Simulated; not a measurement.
# Be2Au: from a guess to a relaxed structure, part 2 of 2

Aim: relax a trial structure of Be2Au and see where it ends.

DFT PBE, scalar-relativistic, plane waves, PAW.

### 4 Final relaxation

The end of the coarse run is made exact in the group found at a tolerance of 0.06 Å and reduced to its primitive cell.

Input file input.yaml:

```yaml
crystal:
  lattice:
    - [0.0, 2.7372995831, 2.7372995831]
    - [2.7372995831, 0.0, 2.7372995831]
    - [2.7372995831, 2.7372995831, 0.0]
  atoms:
    - { symbol: Be, position: [0.25, 0.25, 0.25] }
    - { symbol: Be, position: [0.75, 0.75, 0.75] }
    - { symbol: Au, position: [0.0, 0.0, 0.0] }
basis:
  ecutwfc: 420
kpoints:
  mp_grid: { grid: [14, 14, 14] }
hamiltonian:
  xc: pbe
scf:
  occupations: { method: gaussian, width: 0.1 }
output:
  forces: true
  stress: true
  eigenvalues: true
relax:
  adjacent_minimum: "off"
  f_tol: 0.01
  max_steps: 80
  cell: { stress_tol: 0.05 }
```

Command:

```
dft run input.yaml --threads 1 --pin off --max-ram 2048MiB --backend cpu --events-out ev --progress --plain --runs-dir out
```

Log (excerpt; [...] marks lines left out):

```text
Warning: RAYON_NUM_THREADS=1 ignored (pool sized by the plan → 1); use --threads N
[...]
Pseudopotentials: kind: paw
Pseudopotential: Be, paw, valence charge 2, recommended cutoff 420 eV (normal), Be.paw
Pseudopotential: Au, paw, valence charge 19, recommended cutoff 420 eV (normal), Au.paw
Functional definition: PBE
[...]
Crystal: 3 atoms, lattice volume = 41.020 Å³
Basis set: ecut = 420 eV, 821 PW (Γ), exchange–correlation on 54×54×54 points (8 copies of the dense FFT grid, shifted against one another)
Bands: 16, of which v1, the nominal top of the filled ones, is band 12 counted from 1 (11 counted from 0)
Symmetry: 48 space group operations
Space group: Fm-3m (ITA 225), of the structure as read, at distance tolerance 3.4e-5 Å
k-points: 104 of 2744
[...]
SCF iter   1: F=—  HF=-13334.547776 eV  |F-HF|=—  |Δ(HF+E_count)|=         —  Δρ=6.39e-3  dr2=2.73e-2  ethr=1.77e-3  ⟨swp⟩=5.6  Hψ=8705  notcnv=0
[...]
        0.000000      -0.018317       0.000000
        0.000000       0.000000      -0.018317
  P = ⅓ Tr σ = -0.0183 GPa (-0.183 kbar)
--- Band table (eV; the first three rows and the last of 104) ---
  k-point 0: bands = ["-95.6611", "-47.0530", "-47.0530", "-47.0530", "1.7086", "4.7568", "4.7568", "4.7568", "6.0859", "6.0859", "17.1156", "17.1156", "17.1156", "17.4702", "17.4702", "17.4702"]
[...]
--- Relaxed structure (2 steps of the walk, 2 accepted, 1 SCFs on fresh bases) ---
  F+E_penalty+E_count = -13334.54111021 eV   max|allowed force component| = 1.665e-16 eV/Å   (the final SCF, on the basis selected at the relaxed cell)
  cell:  # Å, volume = 41.0893 Å³
    - [2.038148813158236e-34, 2.7388380784021744, 2.7388380784021744]
    - [2.7388380784021744, 3.057223219737354e-34, 2.7388380784021744]
    - [2.7388380784021744, 2.7388380784021744, 5.095372032895589e-35]
  atoms:
    - { symbol: Be, position: [0.25, 0.25, 0.25] }
    - { symbol: Be, position: [0.7499999999999999, 0.7499999999999999, 0.7499999999999999] }
    - { symbol: Au, position: [-4.0554005399219913e-35, 1.9055496512886457e-35, 9.039145781753836e-35] }
```

Run time: 5.8 s. Hardware: 1 thread of Intel Xeon 6975P-C (Granite Rapids), shared host; peak memory 0.39 GiB.

The steps of the relaxation:

```
step  E - E(step 1) (eV/cell)  largest force component (eV/Å)  pressure (GPa)  volume (Å³)
   1                   0.0000                          0.0000            0.17        41.02
   2                   0.0000                          0.0000           -0.02        41.09
   3                   0.0000                          0.0000           -0.02        41.09
```

Step 1 is the start. Step 3 repeats the geometry before it on a plane-wave basis chosen anew for that cell, so its energy need not be comparable with the rows above.

Lengths and angles in the start's conventional setting:

|  | before | after | change |
| --- | --- | --- | --- |
| a (Å) | 5.475 | 5.478 | +0.1 % |
| b (Å) | 5.475 | 5.478 | +0.1 % |
| c (Å) | 5.475 | 5.478 | +0.1 % |
| volume (Å³/atom) | 13.67 | 13.70 | +0.2 % |
| shortest distance (Å) | 2.371 | 2.372 | +0.1 % |
| space group (0.01 Å) | Fm-3m | Fm-3m | same |

The run keeps the 48 symmetry operations of the start, so it could not have lowered the symmetry.

### 5 Changed: mp_grid.shift [0.5, 0.5, 0.5]

Input file input.yaml:

```yaml
crystal:
  lattice:
    - [0.0, 2.7388380784, 2.7388380784]
    - [2.7388380784, 0.0, 2.7388380784]
    - [2.7388380784, 2.7388380784, 0.0]
  atoms:
    - { symbol: Be, position: [0.25, 0.25, 0.25] }
    - { symbol: Be, position: [0.75, 0.75, 0.75] }
    - { symbol: Au, position: [0.0, 0.0, 0.0] }
basis:
  ecutwfc: 420
kpoints:
  mp_grid: { grid: [14, 14, 14], shift: [0.5, 0.5, 0.5] }
hamiltonian:
  xc: pbe
scf:
  occupations: { method: gaussian, width: 0.1 }
output:
  forces: true
  eigenvalues: true
  stress: true
```

Command:

```
dft run input.yaml --threads 1 --pin off --max-ram 2048MiB --backend cpu --events-out ev --progress --plain --runs-dir out
```

Log (excerpt; [...] marks lines left out):

```text
Warning: crystal.symmetry: narrowed to the stabiliser of the k-point mesh — unitary ops 48 → 12; excluded 36 operations that carry a point of the 14×14×14 mesh (shift [0.5, 0.5, 0.5]) off the mesh (the run samples exactly the mesh kpoints.mp_grid names, as under crystal.symmetry.detect: [...]
Warning: RAYON_NUM_THREADS=1 ignored (pool sized by the plan → 1); use --threads N
[...]
[... 4 set-up lines as earlier in the session ...]
[...]
Crystal: 3 atoms, lattice volume = 41.089 Å³
Basis set: ecut = 420 eV, 821 PW (Γ), exchange–correlation on 54×54×54 points (8 copies of the dense FFT grid, shifted against one another)
Bands: 16, of which v1, the nominal top of the filled ones, is band 12 counted from 1 (11 counted from 0)
Symmetry: 12 space group operations
k-points: 280 of 2744
[...]
SCF iter   1: F=—  HF=-13334.546037 eV  |F-HF|=—  |Δ(HF+E_count)|=         —  Δρ=6.42e-3  dr2=2.74e-2  ethr=1.77e-3  ⟨swp⟩=5.6  Hψ=23627  notcnv=0
[...]
SCF iter   6: F=-13334.539299 eV  HF=-13334.539299 eV  |F-HF|=3.12e-8  |Δ(HF+E_count)|=   4.34e-7  Δρ=1.20e-5  dr2=7.96e-8  ethr=4.35e-10  ⟨swp⟩=6.9  Hψ=20013  notcnv=0
[...]
SCF converged after 6 iterations
Free energy (F): -13334.539299 eV
[...]
E sigma→0 (E₀):  -13334.536072 eV
Entropy (-TS):   -0.006454 eV (-2.151 meV/atom)
Fermi energy:    11.122946 eV
[...]
--- Forces (eV/Å), atoms counted from 1 ---
  atom   1  Be     0.00681933     0.00681933     0.00681933
  atom   2  Be    -0.00681933    -0.00681933    -0.00681933
  atom   3  Au     0.00000000     0.00000000     0.00000000
[...]
--- Stress (GPa, compression-positive) ---
       -0.037438      -0.019342      -0.019342
       -0.019342      -0.037438      -0.019342
       -0.019342      -0.019342      -0.037438
  P = ⅓ Tr σ = -0.0374 GPa (-0.374 kbar)
--- Band table (eV; the first three rows and the last of 280) ---
  k-point 0: bands = ["-95.6603", "-47.0536", "-47.0520", "-47.0520", "1.7270", "4.7546", "4.7635", "4.7635", "6.0839", "6.0839", "16.5277", "16.9049", "16.9049", "17.5127", "17.6089", "17.6089"]
[...]
```

Run time: 4.3 s. Hardware: 1 thread of Intel Xeon 6975P-C (Granite Rapids), shared host; peak memory 0.45 GiB.

| run | ending | energy change | pressure (GPa) | gap (eV) | force (eV/Å) | cycles | time |
| --- | --- | --- | --- | --- | --- | --- | --- |
| step 4 | converged | 0 | 0.0 | 0.00 | 0.00 | - | 5.8 s |
| variant | converged | +0.6 meV/atom | 0.0 | 0.00 | 0.01 | 6 | 4.3 s |

Changing the k-point mesh moves the energy by +0.6 meV/atom. The energy is not variational in the mesh, so the sign tells nothing.

### 6 What came out

The summary covers parts 1 to 2. Changes of volume or cell count from the first structure of part 1.

| quantity | value |
| --- | --- |
| symmetry at the end (tolerance 0.05 Å) | space group Fm-3m (No. 225) |
| conventional cell | a = 5.478 Å, b = 5.478 Å, c = 5.478 Å, α = 90.00°, β = 90.00°, γ = 90.00° |
| volume | 13.70 Å³/atom |
| energy over the elements | +0.11 eV/atom |
| gap on the mesh | none (metal) |

**Reading.** The space group Fm-3m (No. 225) is kept, and the volume per atom grows by 30.9 % from the first guess. With a positive formation energy it can't be a ground state. No finished test with a distortion of lower symmetry is shown, so the end may be a saddle point. The runs treat Au without spin-orbit coupling.
